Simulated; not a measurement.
# FeCo5: what a guessed cell relaxes into

Aim: relax a trial structure of FeCo5 and see where it ends.

Method: DFT PBE, scalar-relativistic, plane waves, PAW.

1 further run of the same task is left out (it didn't finish).

**1. The system as given**

It takes space group P4/mmm (No. 123, tetragonal). The conventional cell has a = 2.466 Å, b = 2.466 Å, c = 10.463 Å, α = 90.00°, β = 90.00°, γ = 90.00°. Fe (site symmetry 4/mmm) is surrounded by 4 Fe at 2.47 Å and 8 Co at 2.47 Å. Co (site symmetry 4mm) has 8 Co at 2.47 Å and 4 Fe at 2.47 Å as nearest neighbours. Co (site symmetry 4mm) has 12 Co at 2.47 Å as nearest neighbours. Co (site symmetry 4/mmm) is surrounded by 12 Co at 2.47 Å.

Structure file:

```xyz
6
Lattice="2.4663 0.0000 0.0000 0.0000 2.4663 0.0000 0.0000 0.0000 10.4634" Properties=species:S:1:pos:R:3 pbc="T T T"
Fe    1.2331    1.2331    5.2317
Co    0.0000    0.0000    6.9756
Co    1.2331    1.2331    8.7195
Co    0.0000    0.0000    0.0000
Co    1.2331    1.2331    1.7439
Co    0.0000    0.0000    3.4878
```

The start is an ordering of an alloy on its end members' structure types: elements ordered on the sites of the Al type, Co/Fe on Al (P4/mmm, No. 123).

**2. A first look at the guess**

input.yaml

```yaml
crystal:
  lattice:
    - [2.46625838, 0.0, 0.0]
    - [0.0, 2.46625838, 0.0]
    - [0.0, 0.0, 10.46344813]
  atoms:
    - { symbol: Fe, position: [0.5, 0.5, 0.5], spin: 4.0 }
    - { symbol: Co, position: [0.0, 0.0, 0.66666667], spin: 3.0 }
    - { symbol: Co, position: [0.5, 0.5, 0.83333333], spin: 3.0 }
    - { symbol: Co, position: [0.0, 0.0, 0.0], spin: 3.0 }
    - { symbol: Co, position: [0.5, 0.5, 0.16666667], spin: 3.0 }
    - { symbol: Co, position: [0.0, 0.0, 0.33333333], spin: 3.0 }
basis:
  ecutwfc: 420
kpoints:
  mp_grid: { grid: [8, 8, 2] }
hamiltonian:
  xc: pbe
scf:
  occupations: { method: gaussian, width: 0.1 }
  lower_state_search: "off"
output:
  forces: true
  stress: true
  eigenvalues: true
  populations: true
magnetization:
  spin_polarized: true
```

On the command line:

```console
$ dft run input.yaml --threads 1 --pin off --max-ram 2560MiB --backend cpu --events-out ev --progress --plain --runs-dir out
```

The log of the run, shortened:

```text
Warning: RAYON_NUM_THREADS=1 ignored (pool sized by the plan → 1); use --threads N
[...]
Pseudopotentials: kind: paw
Pseudopotential: Fe, paw, valence charge 16, recommended cutoff 420 eV (normal), Fe.paw
Pseudopotential: Co, paw, valence charge 17, recommended cutoff 420 eV (normal), Co.paw
Functional definition: PBE
[...]
Crystal: 6 atoms, lattice volume = 63.643 Å³
Basis set: ecut = 420 eV, 1203 PW (Γ), exchange–correlation on 36×36×144 points (8 copies of the dense FFT grid, shifted against one another)
Bands: 72, of which v1, the nominal top of the filled ones, is band 51 counted from 1 (50 counted from 0)
Symmetry: 16 space group operations
Space group: P4/mmm (ITA 123), of the structure as read, at distance tolerance 4.0e-5 Å
Magnetic group: BNS 123.339 (UNI 999), of the structure as read, at distance tolerance 4.0e-5 Å
k-points: 30 of 128
[...]
Starting moments: Σ|m| = 19 μB on 6 of 6 sites
[...]
SCF iter   1: F=—  HF=-30109.561109 eV  |F-HF|=—  |Δ(HF+E_count)|=         —  Δρ=1.39e-1 (↑1.39e-1 ↓9.42e-2)  dr2=3.65e0  dr2_m=7.50e0  M=11.890 μB ∫|m|=12.457 μB  β_m=0.30  ethr=3.10e-3  ⟨swp⟩=5.5  Hψ=14094  notcnv=0  defer=66
[...]
spin=Collinear: Kerker preconditioning applied to the charge; magnetization (m = ρ↑ − ρ↓) channel mixes plain (no charge-response kernel on spin).
[...]
SCF converged after 17 iterations
Magnetization: 10.8126 μB (55.9063 up, 45.0937 down)
Absolute magnetization: 11.5446 μB (∫|ρ↑−ρ↓|, with the PAW one-centre terms)
Spin contamination: 0.1515 ħ² per cell (⟨S²⟩ above its minimum at these occupations)
Per-site moments (μB) at R_I (Å): [(2.4821277312967314, 1.0173315817500002), (1.6966088060627926, 1.017331560531392), (1.755441770139836, 1.017331560531392), (1.743587040251194, 1.0173315817500002), (1.7554417701398362, 1.017331560531392), (1.6966088060627929, 1.017331560531392)]
Free energy (F): -30111.027667 eV
[...]
E sigma→0 (E₀):  -30111.013656 eV
Entropy (-TS):   -0.028023 eV (-4.670 meV/atom)
Fermi energy:    19.415040 eV
[...]
--- Forces (eV/Å), atoms counted from 1 ---
  atom   1  Fe     0.00000000    -0.00000000     0.00000000
  atom   2  Co     0.00000000     0.00000000     0.57259232
  atom   3  Co     0.00000000     0.00000000    -0.16003081
  atom   4  Co     0.00000000     0.00000000     0.00000000
  atom   5  Co     0.00000000     0.00000000     0.16003081
  atom   6  Co     0.00000000     0.00000000    -0.57259232
[...]
--- Stress (GPa, compression-positive) ---
       10.369984       0.000000       0.000000
        0.000000      10.369984       0.000000
        0.000000       0.000000      10.028938
  P = ⅓ Tr σ = 10.2563 GPa (102.563 kbar)
--- Band table (eV; the first three rows and the last of 60) ---
[...]
--- Löwdin populations: 6 sites ---
  site symbol       q [e]    m [muB]
     0     Fe     15.8016     2.5433
     1     Co     16.7674     1.6901
     2     Co     16.7684     1.7472
     3     Co     16.7704     1.7420
     4     Co     16.7684     1.7472
     5     Co     16.7674     1.6901
  spilling = 0.013429 (of n_electrons = 101.000000)
```

Run time: 23 s. Hardware: 1 thread of Intel Xeon Platinum 8259CL at 2.50GHz (Skylake/Cascade Lake), shared host; peak memory 0.54 GiB.

By site:

```csv
atom,moment in the atom's sphere (μB),Löwdin electrons
Fe1,2.48,15.80
Co2,1.70,16.77
Co3,1.76,16.77
Co4,1.74,16.77
Co5,1.76,16.77
Co6,1.70,16.77
```

The Löwdin counts miss 1.36 of the 101 electrons, which the atomic orbitals do not span, so they are no charges.

Read-out: pressure 10.3 GPa, largest force 0.57 eV/Å, gap on this mesh none (metal). A cheap, loose relaxation comes first.

**3. Coarse relaxation**

input.yaml, as its differences from that of step 2:

```diff
@@ -28 +28,6 @@
   spin_polarized: true
+relax:
+  adjacent_minimum: "off"
+  f_tol: 0.04
+  max_steps: 70
+  cell: { stress_tol: 0.4 }
```

On the command line:

```console
$ dft run input.yaml --threads 1 --pin off --max-ram 2560MiB --backend cpu --events-out ev --progress --plain --runs-dir out
```

The log of the run:

```text
Warning: RAYON_NUM_THREADS=1 ignored (pool sized by the plan → 1); use --threads N
Engine: dft, x86_64-unknown-linux-gnu
[... 4 set-up lines as earlier in the session ...]
  parameter kappa = 0.804
  parameter beta = 0.06672455060314922
  exchange = pbe_x(kappa = kappa, mu = beta*pi^2/3)
  correlation = pbe_c(beta = beta)
Crystal: 6 atoms, lattice volume = 63.643 Å³
Basis set: ecut = 420 eV, 1203 PW (Γ), exchange–correlation on 36×36×144 points (8 copies of the dense FFT grid, shifted against one another)
Bands: 72, of which v1, the nominal top of the filled ones, is band 51 counted from 1 (50 counted from 0)
[... 2 set-up lines as earlier in the session ...]
Magnetic group: BNS 123.339 (UNI 999), of the structure as read, at distance tolerance 4.0e-5 Å
k-points: 30 of 128
Non-local potential: Fe, projectors of the file, l = 0: 3, l = 1: 2, l = 2: 3, l = 3: 1
Non-local potential: Co, projectors of the file, l = 0: 3, l = 1: 2, l = 2: 3, l = 3: 1
PAW form: soft (Blöchl's): semilocal exchange-correlation on the pseudo side does not see the compensation charge
PAW one-centre angular grid: Fe, 590 points (default); XC on 64 Gauss nodes
PAW one-centre angular grid: Co, 590 points (default); XC on 64 Gauss nodes
Initial density: superposition of atomic densities (chi_scale 0.1, normalization cell)
Starting moments: Σ|m| = 19 μB on 6 of 6 sites
Initial wavefunctions: pseudopotential atomic-orbital guess
Functional: x = pbe(κ = 0.804, μ = 0.2195149727645171), c = pbe(β = 0.06672455060314922)
SCF iter   1: F=—  HF=-30109.561109 eV  |F-HF|=—  |Δ(HF+E_count)|=         —  Δρ=1.39e-1 (↑1.39e-1 ↓9.42e-2)  dr2=3.65e0  dr2_m=7.50e0  M=11.890 μB ∫|m|=12.457 μB  β_m=0.30  ethr=3.10e-3  ⟨swp⟩=5.5  Hψ=14094  notcnv=0  defer=66
Mixer restart at iter 1: flushing history
preconditioner: auto → Kerker (q_TF=auto, 2.947 Å⁻¹)  [metal: Δε(μ)=0.020 eV  Ē_g=11.182 eV  σ=0.100 eV  W_gap=0.11  n_scr=28 (ndim 8)  ℏωp=33.9 eV  f_vac=0.000  D(μ)=6.80/eV (n_scr^D=94)]
spin=Collinear: Kerker preconditioning applied to the charge; magnetization (m = ρ↑ − ρ↓) channel mixes plain (no charge-response kernel on spin).
spin-set hold released at iteration 1 (the charge has settled, or the pull on large starting moments outlasts its swing): the magnetisation degrees of freedom join the quasi-Newton model from the next iteration; the mixer history was flushed
SCF iter   2: F=—  HF=-30110.194418 eV  |F-HF|=—  |Δ(HF+E_count)|=   6.33e-1  Δρ=9.66e-2 (↑9.66e-2 ↓8.82e-2)  dr2=1.94e0  dr2_m=4.57e0  M=11.453 μB ∫|m|=12.132 μB  β_m=0.60  ethr=3.10e-3  ⟨swp⟩=2.0  Hψ=5671  notcnv=0  defer=563
SCF iter   3: F=—  HF=-30111.479369 eV  |F-HF|=—  |Δ(HF+E_count)|=    1.28e0  Δρ=1.43e-1 (↑5.03e-2 ↓1.43e-1)  dr2=2.82e1  dr2_m=2.65e0  M=11.292 μB ∫|m|=11.998 μB  β_m=0.34  ethr=1.92e-3  ⟨swp⟩=2.4  Hψ=6038  notcnv=0  defer=568  recentre
SCF iter   4: F=—  HF=-30111.022265 eV  |F-HF|=—  |Δ(HF+E_count)|=   4.57e-1  Δρ=5.65e-2 (↑5.08e-2 ↓5.65e-2)  dr2=2.68e0  dr2_m=9.13e-1  M=11.292 μB ∫|m|=12.001 μB  β_m=0.40  ethr=1.92e-3  ⟨swp⟩=2.2  Hψ=6921  notcnv=0  defer=588
SCF iter   5: F=—  HF=-30111.063604 eV  |F-HF|=—  |Δ(HF+E_count)|=   4.13e-2  Δρ=3.32e-2 (↑1.03e-2 ↓3.32e-2)  dr2=9.51e-1  dr2_m=1.04e-1  M=10.772 μB ∫|m|=11.551 μB  β_m=0.32  ethr=1.92e-3  ⟨swp⟩=2.3  Hψ=5658  notcnv=0  defer=588
SCF iter   6: F=—  HF=-30111.030290 eV  |F-HF|=—  |Δ(HF+E_count)|=   3.33e-2  Δρ=9.00e-3 (↑3.81e-3 ↓9.00e-3)  dr2=8.66e-2  dr2_m=6.51e-3  M=10.803 μB ∫|m|=11.575 μB  β_m=0.34  ethr=9.42e-4  ⟨swp⟩=2.0  Hψ=5465  notcnv=0  defer=600
SCF iter   7: F=—  HF=-30111.028663 eV  |F-HF|=—  |Δ(HF+E_count)|=   1.63e-3  Δρ=4.36e-3 (↑1.70e-3 ↓4.36e-3)  dr2=2.43e-2  dr2_m=2.05e-3  M=10.814 μB ∫|m|=11.579 μB  β_m=0.45  ethr=8.57e-5  ⟨swp⟩=1.6  Hψ=4043  notcnv=0  defer=600
SCF iter   8: F=—  HF=-30111.027865 eV  |F-HF|=—  |Δ(HF+E_count)|=   7.98e-4  Δρ=2.20e-3 (↑1.07e-3 ↓2.20e-3)  dr2=1.54e-2  dr2_m=3.52e-4  M=10.816 μB ∫|m|=11.556 μB  β_m=0.46  ethr=2.40e-5  ⟨swp⟩=1.2  Hψ=3785  notcnv=0  defer=600
SCF iter   9: F=—  HF=-30111.027647 eV  |F-HF|=—  |Δ(HF+E_count)|=   2.19e-4  Δρ=1.42e-3 (↑6.51e-4 ↓1.42e-3)  dr2=4.03e-3  dr2_m=1.81e-4  M=10.814 μB ∫|m|=11.549 μB  β_m=0.62  ethr=1.53e-5  ⟨swp⟩=1.0  Hψ=3718  notcnv=0  defer=600
SCF iter  10: F=—  HF=-30111.027704 eV  |F-HF|=—  |Δ(HF+E_count)|=   5.73e-5  Δρ=3.20e-4 (↑1.95e-4 ↓3.20e-4)  dr2=5.08e-4  dr2_m=5.98e-6  M=10.813 μB ∫|m|=11.544 μB  β_m=0.62  ethr=3.99e-6  ⟨swp⟩=1.0  Hψ=3718  notcnv=0  defer=600
SCF iter  11: F=—  HF=-30111.027695 eV  |F-HF|=—  |Δ(HF+E_count)|=   8.65e-6  Δρ=1.63e-4 (↑9.82e-5 ↓1.63e-4)  dr2=3.94e-5  dr2_m=1.40e-6  M=10.812 μB ∫|m|=11.543 μB  β_m=0.81  ethr=5.03e-7  ⟨swp⟩=1.0  Hψ=3718  notcnv=0  defer=600
SCF iter  12: F=—  HF=-30111.027668 eV  |F-HF|=—  |Δ(HF+E_count)|=   2.79e-5  Δρ=3.68e-5 (↑3.45e-5 ↓3.68e-5)  dr2=1.12e-6  dr2_m=3.03e-7  M=10.813 μB ∫|m|=11.542 μB  β_m=0.83  ethr=3.90e-8  ⟨swp⟩=2.2  Hψ=5252  notcnv=0  defer=600
SCF iter  13: F=—  HF=-30111.027668 eV  |F-HF|=—  |Δ(HF+E_count)|=   3.83e-7  Δρ=9.41e-5 (↑3.31e-5 ↓9.41e-5)  dr2=1.85e-5  dr2_m=7.56e-7  M=10.812 μB ∫|m|=11.542 μB  β_m=0.83  ethr=1.11e-9  ⟨swp⟩=2.0  Hψ=6752  notcnv=0  defer=600
SCF iter  14: F=—  HF=-30111.027668 eV  |F-HF|=—  |Δ(HF+E_count)|=   3.65e-7  Δρ=7.93e-5 (↑2.14e-5 ↓7.93e-5)  dr2=5.07e-6  dr2_m=5.54e-7  M=10.813 μB ∫|m|=11.542 μB  β_m=0.56  ethr=1.11e-9  ⟨swp⟩=2.0  Hψ=6682  notcnv=0  defer=600
SCF iter  15: F=—  HF=-30111.027667 eV  |F-HF|=—  |Δ(HF+E_count)|=   1.58e-7  Δρ=3.87e-5 (↑9.59e-6 ↓3.87e-5)  dr2=1.68e-6  dr2_m=1.35e-7  M=10.812 μB ∫|m|=11.542 μB  β_m=0.41  ethr=1.11e-9  ⟨swp⟩=2.0  Hψ=4945  notcnv=0  defer=600
SCF iter  16: F=—  HF=-30111.027667 eV  |F-HF|=—  |Δ(HF+E_count)|=   5.91e-8  Δρ=1.32e-5 (↑3.79e-6 ↓1.32e-5)  dr2=1.36e-7  dr2_m=1.66e-8  M=10.813 μB ∫|m|=11.542 μB  β_m=0.38  ethr=1.11e-9  ⟨swp⟩=1.0  Hψ=3718  notcnv=0  defer=600
SCF iter  17: F=-30111.027667 eV  HF=-30111.027667 eV  |F-HF|=2.59e-8  |Δ(HF+E_count)|=   3.15e-9  Δρ=5.95e-6 (↑1.11e-6 ↓5.95e-6)  dr2=3.04e-8  dr2_m=4.38e-9  M=10.813 μB ∫|m|=11.542 μB  ethr=9.90e-11  ⟨swp⟩=9.0  Hψ=17432  notcnv=0
SCF 1 converged in 17 iterations: F = -30111.027667 eV  dr2 = 3.04e-8
relax step   1: F+E_penalty+E_count = -30111.02766730 eV  Δ(F+E_penalty+E_count) = +0.000e0 eV  max|allowed force component| = 5.726e-1 eV/Å  Δτ_max = 0.0000 Å  P = +10.256 GPa  Ω = 63.643 Å³  (17 SCF iters, dr2 threshold 1.00e-7 eV, accepted)
[... 29 lines left out ...]
relax step   2: F+E_penalty+E_count = -30111.11480003 eV  Δ(F+E_penalty+E_count) = -8.713e-2 eV  max|allowed force component| = 3.853e-1 eV/Å  Δτ_max = 0.0217 Å  P = +4.595 GPa  Ω = 65.159 Å³  energy of the carried Pulay correction = -1.679e-3 eV  (17 SCF iters, dr2 threshold 6.00e-7 eV, accepted)
[... 25 lines left out ...]
relax step   3: F+E_penalty+E_count = -30111.15020947 eV  Δ(F+E_penalty+E_count) = -3.541e-2 eV  max|allowed force component| = 1.218e-1 eV/Å  Δτ_max = 0.0347 Å  P = +0.152 GPa  Ω = 66.544 Å³  energy of the carried Pulay correction = -3.178e-3 eV  (17 SCF iters, dr2 threshold 6.00e-7 eV, accepted)
[... 20 lines left out ...]
relax step   4: F+E_penalty+E_count = -30111.15253691 eV  Δ(F+E_penalty+E_count) = -2.327e-3 eV  max|allowed force component| = 1.731e-2 eV/Å  Δτ_max = 0.0149 Å  P = -0.072 GPa  Ω = 66.664 Å³  energy of the carried Pulay correction = -3.307e-3 eV  (14 SCF iters, dr2 threshold 6.00e-7 eV, accepted)
[... 15 lines left out ...]
relax step   5: F+E_penalty+E_count = -30111.15694666 eV  Δ(F+E_penalty+E_count) = -4.410e-3 eV  max|allowed force component| = 1.742e-2 eV/Å  Δτ_max = 0.0000 Å  P = +0.071 GPa  Ω = 66.664 Å³  stress off target by 3.18e-1 GPa  SCF on the basis re-selected at this cell (its energy is not comparable with the rows above)  (10 SCF iters)
basis re-selected at this cell: Δ(F+E_penalty+E_count) = -4.410e-3 eV, ΔP = +0.143 GPa vs the last step (what re-selecting the basis moved, of the pressure what is left beyond the Pulay correction that the steps carried, after the strain that the cell walked since its last selection, with what the two solves' SCF thresholds leave and, on support functions, any second-order correction that the steps lacked; it is no measure of the basis error at this ecutwfc). This SCF's stress stands 3.18e-1 GPa from its target on what of the cell is left free (relax.cell.stress_tol is 4.00e-1 GPa) and its largest allowed force component is 1.74e-2 eV/Å (relax.f_tol is 4.00e-2 eV/Å): within both
SCF converged after 10 iterations
Magnetization: 11.0892 μB (56.0446 up, 44.9554 down)
Absolute magnetization: 11.9079 μB (∫|ρ↑−ρ↓|, with the PAW one-centre terms)
Spin contamination: 0.1739 ħ² per cell (⟨S²⟩ above its minimum at these occupations)
Per-site moments (μB) at R_I (Å): [(2.645427933674493, 1.0307921648472256), (1.74473055008979, 1.015921939485612), (1.760196272381276, 1.015921939485612), (1.7932860081296316, 1.0307921648472256), (1.7601962723812754, 1.0159219394856118), (1.7447305500897885, 1.0159219394856118)]
Free energy (F): -30111.156947 eV
Harris-Foulkes:  -30111.156947 eV  (|F-HF|=6.48e-10)
Internal energy: -30111.127179 eV  (E = F + TS)
E sigma→0 (E₀):  -30111.142063 eV
Entropy (-TS):   -0.029768 eV (-4.961 meV/atom)
Fermi energy:    18.396566 eV
--- Per-component energies (eV) ---
  E_band       = -1465.716851
  E_kinetic    = 2615.133242
  E_local      = -16480.733818  (includes V_loc(G=0)·N_el)
  E_nonlocal   = 2490.439657
  E_hartree    = 6913.718163
  E_xc         = -912.019360
  E_vxc        = -1176.506586  (∫ρ·V_xc dr)
  E_paw        = -8942.405525  (= ΣΔE_a)
  E_vpaw       = -2741.487016  (= ΣTr[D̂ρ^β])
  E_aug_tail   = 0.001084  (compensation charges beyond the density's cutoff)
  E_ewald      = -15795.260621
  E_smearing   = -0.029768  (= −TS)
  E_closure    = 0.000000  (closes the sum)
  Σ components = -30111.156947   (vs F -30111.156947, Δ=0.00e0)
--- Forces (eV/Å), atoms counted from 1 ---
  atom   1  Fe     0.00000000     0.00000000     0.00000000
  atom   2  Co     0.00000000     0.00000000    -0.01702413
  atom   3  Co     0.00000000     0.00000000     0.01741656
  atom   4  Co    -0.00000000    -0.00000000     0.00000000
  atom   5  Co     0.00000000     0.00000000    -0.01741656
  atom   6  Co     0.00000000     0.00000000     0.01702413
  max |Σ_I F_I| component: 3.47e-18 eV/Å
--- Stress (GPa, compression-positive) ---
       -0.052049       0.000000       0.000000
        0.000000      -0.052049       0.000000
        0.000000       0.000000       0.318273
  P = ⅓ Tr σ = 0.0714 GPa (0.714 kbar)
--- Band table (eV; the first three rows and the last of 60) ---
  k-point 0 ↑: bands = ["-77.8368", "-77.7683", "-77.7606", "-77.6750", "-77.6749", "-69.9452", "-41.1665", "-41.0742", "-41.0176", "-41.0176", "-40.9908", "-40.9387", "-40.9387", "-40.9231", "-40.9231", "-40.8644", "-40.8545", "-40.8491", "-40.8491", "-40.8474", "-40.8474", "-36.0364", "-35.8280", "-35.8280", "9.4216", "10.7304", "10.8995", "13.0739", "13.1114", "13.1849", "13.7870", "14.1784", "14.3309", "15.1517", "15.2532", "15.7126", "15.7126", "15.7137", "16.1149", "16.1149", "16.2009", "16.2551", "16.2551", "16.3453", "16.6863", "16.6931", "16.8688", "16.9052", "16.9860", "17.1763", "17.2267", "17.2267", "17.2701", "17.2701", "17.3264", "17.3332", "17.5665", "17.9340", "17.9340", "20.7293", "27.6370", "33.0103", "33.0103", "33.4731", "33.8023", "35.0147", "35.0147", "35.2507", "35.2507", "37.9605", "38.2739", "38.4238"]
[... 3 lines left out ...]
--- Relaxed structure (4 steps of the walk, 4 accepted, 1 SCFs on fresh bases) ---
  F+E_penalty+E_count = -30111.15694666 eV   max|allowed force component| = 1.742e-2 eV/Å   (the final SCF, on the basis selected at the relaxed cell)
  cell:  # Å, volume = 66.6642 Å³
    - [2.4988900965993346, 1.4870939771691222e-35, 0.0]
    - [1.4870939771691222e-35, 2.4988900965993346, 0.0]
    - [0.0, 0.0, 10.675744272501031]
  atoms:
    - { symbol: Fe, position: [0.5, 0.5, 0.49999999999999994] }
    - { symbol: Co, position: [-3.538505994049441e-35, -2.8470737883156418e-36, 0.6734820738329174] }
    - { symbol: Co, position: [0.5, 0.5, 0.8341849126142298] }
    - { symbol: Co, position: [7.199029436169551e-35, 4.4739730959245794e-36, -1.3815741031893844e-19] }
    - { symbol: Co, position: [0.5, 0.5, 0.1658150873857702] }
    - { symbol: Co, position: [-3.782540890190781e-35, -2.8470737883156418e-36, 0.3265179261670825] }
--- Löwdin populations: 6 sites ---
  site symbol       q [e]    m [muB]
     0     Fe     15.7680     2.7060
     1     Co     16.7704     1.7368
     2     Co     16.7755     1.7529
     3     Co     16.7628     1.7866
     4     Co     16.7755     1.7529
     5     Co     16.7704     1.7368
  spilling = 0.013638 (of n_electrons = 101.000000)
```

Run time: 1.9 min. Hardware: 1 thread of Intel Xeon Platinum 8259CL at 2.50GHz (Skylake/Cascade Lake), shared host; peak memory 0.59 GiB.

Step by step:

```
step  energy from step 1 (eV/cell)  largest force component (eV/Å)  pressure (GPa)  volume (Å³)
   1                        0.0000                          0.5726           10.26        63.64
   2                       -0.0871                          0.3853            4.60        65.16
   3                       -0.1225                          0.1218            0.15        66.54
   4                       -0.1249                          0.0173           -0.07        66.66
   5                       -0.1293                          0.0174            0.07        66.66
```

Step 1 is the start. Step 5 repeats the geometry before it on a plane-wave basis chosen anew for that cell, so its energy need not be comparable with the rows above.

|  | before | after | change |
| --- | --- | --- | --- |
| a (Å) | 2.466 | 2.499 | +1.3 % |
| b (Å) | 2.466 | 2.499 | +1.3 % |
| c (Å) | 10.463 | 10.676 | +2.0 % |
| volume (Å³/atom) | 10.61 | 11.11 | +4.7 % |
| shortest distance (Å) | 2.466 | 2.463 | -0.1 % |
| space group (0.01 Å) | P4/mmm | P4/mmm | same |

Forces and stress were held to the start's 16 operations: a distortion of lower symmetry was not tested.

Per atom:

```csv
atom,moment in the atom's sphere (μB),Löwdin electrons
Fe1,2.65,15.77
Co2,1.74,16.77
Co3,1.76,16.78
Co4,1.79,16.76
Co5,1.76,16.78
Co6,1.74,16.77
```

The Löwdin counts miss 1.38 of the 101 electrons, which the atomic orbitals do not span, so they are no charges.

(Continued in part 2 of 2.)
